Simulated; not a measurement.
# C2H2Cl2LiSn: the cost of one run

The runs use an electronic-structure code; RKS PBE0-D4/def2-SVP.

## 1. The starting structure

SMILES `C#[C][SnH]([Cl])[Cl]`, 7 atoms, charge 0, spin multiplicity 1.

Atoms are counted from 1 here; the program's logs count them from 0.

Bond lengths: C1–C2 1.228 Å, C1–H6 1.083 Å, C2–Sn3 2.083 Å, Sn3–Cl4 2.357 Å, Sn3–Cl5 2.358 Å, Sn3–H7 1.715 Å. Angles: C2–C1–H6 179.8°, C1–C2–Sn3 179.2°, C2–Sn3–Cl4 107.8°, C2–Sn3–Cl5 107.7°, C2–Sn3–H7 115.1°, Cl4–Sn3–Cl5 107.2°, Cl4–Sn3–H7 109.4°, Cl5–Sn3–H7 109.4°.

Geometry (Å):

```
C    -1.6924    1.3696    0.3924
C    -0.7519    0.5974    0.2272
Sn    0.8462   -0.7152   -0.0259
Cl    0.1552   -2.4137   -1.5075
Cl    2.5879    0.4693   -1.0849
H    -2.5221    2.0514    0.5346
H     1.4383   -1.4268    1.4184
```

This geometry comes from a loose relaxation at PBE in a small basis, which is not shown.

## 4. The grid

The probe is moved over the molecule's main plane (x and y are the axes of that plane, centred on the molecule).

- x of the probe's Li atom: 11 values from −6.25 to 6.25 Å
- y of the probe's Li atom: 9 values from −5.00 to 5.00 Å

Nothing else is relaxed (molecule and probe rigid). Energies count from molecule and probe far apart, each relaxed in its own basis (no counterpoise correction). Points are written as (first, second).

The probe Li+ moves over a plane: the molecule's main plane. The molecule is turned into the frame of its main axes, as the inputs below show.

(The set-up runs are not shown.)

## 5. Point (5.00 Å, 1.25 Å)

File input.yaml:

```yaml
crystal:
  periodic: [false, false, false]
  atoms:
    - { symbol: C, position_ang: [2.537629, -0.000199, 0.233407] }
    - { symbol: C, position_ang: [1.366621, -0.000372, -0.094575] }
    - { symbol: Sn, position_ang: [-0.619676, -1.5e-05, -0.675778] }
    - { symbol: Cl, position_ang: [-1.642811, -1.87492, 0.268515] }
    - { symbol: Cl, position_ang: [-1.641763, 1.875506, 0.268431] }
    - { symbol: H, position_ang: [3.573178, -4.4e-05, 0.527865] }
    - { symbol: H, position_ang: [-0.882992, 4.0e-06, -2.352807] }
    - { symbol: Li, position_ang: [5.0, 1.25, 0.0] }
total_charge: 1
basis:
  gaussian: { orbitals: def2-SVP }
hamiltonian:
  xc: pbe0
  dispersion: d4
output:
  forces: true
```

Run with:

```
$ dft run input.yaml --threads 1 --pin off --max-ram 2560MiB --backend cpu --events-out ev --progress --plain --runs-dir out
```

What time and memory should one allow on 1 thread of Arm Neoverse V2, shared host?

About 6.2 s, with a peak of 0.25 GiB.
